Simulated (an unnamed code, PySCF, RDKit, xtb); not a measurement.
# [AlBSi2H7]+: a search for the lowest isomer, part 3 of 3

Given the formula [AlBSi2H7]+ (charge +1) and nothing else, which arrangement of the atoms is the most stable in the gas at 298.15 K, and what are its properties?

xtb, the unnamed code and PySCF; isolated molecules. Earlier steps stand in the parts before.

### 19 One electron more at the same geometry (PBE0/def2-TZVPD)

input.yaml reads:

```yaml
crystal:
  periodic: [false, false, false]
  atoms:
    - {symbol: Al, position_ang: [0.646840, -1.338131, 1.891854]}
    - {symbol: B, position_ang: [1.257059, -1.266458, -0.021920]}
    - {symbol: Si, position_ang: [2.190455, 0.324958, -0.776998]}
    - {symbol: Si, position_ang: [0.030135, -0.750950, -1.506123]}
    - {symbol: H, position_ang: [0.223139, -1.508272, 3.398323]}
    - {symbol: H, position_ang: [1.839238, -2.298767, -0.223557]}
    - {symbol: H, position_ang: [2.038457, 1.691938, -0.234633]}
    - {symbol: H, position_ang: [3.337204, 0.153224, -1.690481]}
    - {symbol: H, position_ang: [1.028425, 0.520043, -1.980667]}
    - {symbol: H, position_ang: [0.071240, -1.473320, -2.792774]}
    - {symbol: H, position_ang: [-1.167207, 0.095418, -1.316568]}
basis:
  gaussian: {orbitals: def2-TZVPD}
magnetization: {spin_polarized: true, initial_magnetization: 1}
hamiltonian: {xc: pbe0}
scf: {lower_state_search: off}
```

Run with:

```sh
$ dft run input.yaml --threads 1 --pin off --max-ram 2610MiB --events-out events.jsonl --progress --plain --runs-dir runs
```

The log of the run, cut to the lines that bear on the results:

```text
Warning: RAYON_NUM_THREADS=1 ignored (pool sized by the plan → 1); use --threads N
Functional definition: PBE0
  name "PBE0"
[...]
1408 factors; their error is unknown
[...]
mean field -23129.05077123 eV, -849.9769384090 hartree, gradient 1.5e-6 eV, S^2 0.757874; 0 other end points of the search recorded, 0 dependent functions left out
reference -23129.05082956 eV, -849.9769405526 hartree; 27, 26 occupied and 202, 203 virtual orbitals, 1408 factors
Total energy: -23129.05082956 eV, -849.9769405526 hartree
Checks for a lower state left out: stability, starts, cluster_reference, orbital_swaps, neighbouring_geometries, increment
```

Run time: 33 s. Hardware: 1 thread of Intel Xeon Platinum 8259CL at 2.50GHz (Skylake/Cascade Lake), shared host; peak memory 1.1 GiB.

Parent less the species with the added electron: 4.78 eV.

### 20 The triplet at the same geometry (PBE0/def2-TZVPD)

input.yaml reads:

```yaml
crystal:
  periodic: [false, false, false]
  atoms:
    - symbol: Al
      position_ang: [0.646840, -1.338131, 1.891854]
    - symbol: B
      position_ang: [1.257059, -1.266458, -0.021920]
    - symbol: Si
      position_ang: [2.190455, 0.324958, -0.776998]
    - symbol: Si
      position_ang: [0.030135, -0.750950, -1.506123]
    - symbol: H
      position_ang: [0.223139, -1.508272, 3.398323]
    - symbol: H
      position_ang: [1.839238, -2.298767, -0.223557]
    - symbol: H
      position_ang: [2.038457, 1.691938, -0.234633]
    - symbol: H
      position_ang: [3.337204, 0.153224, -1.690481]
    - symbol: H
      position_ang: [1.028425, 0.520043, -1.980667]
    - symbol: H
      position_ang: [0.071240, -1.473320, -2.792774]
    - symbol: H
      position_ang: [-1.167207, 0.095418, -1.316568]
basis:
  gaussian:
    orbitals: def2-TZVPD
total_charge: 1
magnetization:
  spin_polarized: true
  initial_magnetization: 2
hamiltonian:
  xc: {name: PBE0}
```

Run with:

```sh
$ dft run input.yaml --threads 1 --pin off --max-ram 2610MiB --events-out events.jsonl --progress --plain --runs-dir runs
```

The log of the run, cut to the lines that bear on the results:

```text
Warning: RAYON_NUM_THREADS=1 ignored (pool sized by the plan → 1); use --threads N
[... 2 set-up lines as earlier in the session ...]
[...]
1408 factors; their error is unknown
[...]
mean field -23120.03683819 eV, -849.6456824796 hartree, gradient 5.7e-6 eV, S^2 2.007052; 6 other end points of the search recorded, 0 dependent functions left out
reference -23120.03688160 eV, -849.6456840748 hartree; 27, 25 occupied and 202, 204 virtual orbitals, 1408 factors
Total energy: -23120.03688160 eV, -849.6456840748 hartree
```

Wall time 1.9 min (1 thread of Intel Xeon Platinum 8259CL at 2.50GHz (Skylake/Cascade Lake), shared host); peak memory 1.1 GiB.

It lies 4.24 eV above the singlet.

### 21 Outcome

The summary covers parts 1 to 3.

```
                                               quantity                                                                                  value
                                 lowest structure found                                                          hydrogen-bridged, singlet, Cs
                                          next finalist                             [SiH2][BH2][Al][SiH3] ‡, singlet, 0.8 kcal/mol higher in G
              share at equilibrium, among the finalists                                                                                 77.2 %
                                                 funnel  123 starts, 103 minima at GFN2-xTB, 20 screening runs, 5 rescued, 6 relaxed, 4 ranked
harmonic wavenumbers, lowest and highest (B3LYP/6-31G*)                                                                      108 and 2581 cm⁻¹
                    rotational constants, same geometry                                                          0.1434, 0.07069, 0.05137 cm⁻¹
                          HOMO energy (PBE0/def2-TZVPD)                                                                              -12.07 eV
                          LUMO energy (PBE0/def2-TZVPD)                                                                               -6.25 eV
                        HOMO–LUMO gap (PBE0/def2-TZVPD)                                                                                5.83 eV
                  lowest excitation (TD-PBE0/def2-SVPD)                                                                    4.57 eV (f = 0.001)
           strongest of the states computed, same level                                                                    4.90 eV (f = 0.075)
    lowest triplet excitation, same level, Tamm-Dancoff                                                                                4.26 eV
                             vertical ionisation energy                                                                               13.84 eV
         vertical recombination energy (electron added)                                                                                4.78 eV
                          vertical triplet less singlet                                                                               +4.24 eV
```

**Reading.** The search ends on a hydrogen-bridged structure, in which H9 bridges Si3 and Si4 (1.684 and 1.684 Å). Its margin of 0.8 kcal/mol is inside the likely error of CCSD(T)/def2-SVP + MP2/def2-TZVPP - MP2/def2-SVP with harmonic terms (about 1.5 kcal/mol), so the order of the first two is not settled. HF/def2-SVP and MP2/def2-SVP already put its bonding pattern lowest among the structures in one piece; B3LYP/6-31G* favours the singlet [SiH2][BH2][Al][SiH3] ‡. 77 minima inside the window were never screened. The search is not exhaustive (a finite list of starts, one conformer a finalist), so a lower isomer can't be ruled out. Patterns outside the rules of the enumeration were met only by chance.

‡ marks the bonded skeleton alone, with all bonds drawn single: no Lewis structure was assigned that passes a check against the bond lengths.
